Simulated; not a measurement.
Working through a rigid scan of one bond angle of CHFOSe, SMILES OC(F)=[Se]

Computed with the Python package of the program (0.2.0).

The cells in order, each with its output:

```python
import dft as az
from ase import Atoms
```

```python
SETTINGS = {
    "basis_set": "def2-SVP",
    "functional": "b3lyp",
    "vdw": "d4",
    "fmax": 0.02,
}
```

```python
atoms = Atoms(["O", "C", "F", "Se", "H"], positions=[
    (0.2642, 0.9854, 0.1149),
    (0.2197, -0.3605, 0.1184),
    (1.236, -1.0211, 0.6528),
    (-1.1066, -1.1975, -0.6041),
    (-0.5634, 1.52, -0.3235),
])
```

```python
# start the scan from a relaxed geometry
first = (
    az.Crystal.molecule_from_ase(atoms).calculation()
    .basis(gaussian=SETTINGS["basis_set"])
    .functional(SETTINGS["functional"], dispersion=SETTINGS["vdw"])
    .relax(force_tolerance=SETTINGS["fmax"], max_steps=80)
)
atoms.positions = first.run(threads=1, backend="cpu").report["positions_ang"]
```

```python
rows = []
for angle in [85, 95, 105, 115, 125, 140, 160]:
    bent = atoms.copy()
    bent.set_angle(1, 0, 4, angle, indices=[4])
    base = (
        az.Crystal.molecule_from_ase(bent).calculation()
        .basis(gaussian=SETTINGS["basis_set"])
        .functional(SETTINGS["functional"], dispersion=SETTINGS["vdw"])
    )
    rows.append((angle, base.run(threads=1, backend="cpu").report["free_energy_ev"]))
floor = min(e for _, e in rows)
for angle, e in rows:
    print(f"angle C1-O0-H4 = {angle:3d} deg   {1000 * (e - floor):9.1f} meV")
```

    angle C1-O0-H4 =  85 deg       438.7 meV
    angle C1-O0-H4 =  95 deg       122.2 meV
    angle C1-O0-H4 = 105 deg         0.0 meV
    angle C1-O0-H4 = 115 deg        31.9 meV
    angle C1-O0-H4 = 125 deg       179.1 meV
    angle C1-O0-H4 = 140 deg       531.1 meV
    angle C1-O0-H4 = 160 deg      1025.9 meV

The scan is rigid, and the energies are electronic, in a modest basis. The zero is the lowest point of the grid, which needn't be the minimum. b3lyp holds the VWN-RPA fit, as in Gaussian; the form of ORCA and Turbomole is b3lyp5. Hardware and time: 25 s on 1 thread of Intel(R) Xeon(R) 6975P-C (Granite Rapids), with other jobs on the host, peak memory 0.24 GiB.
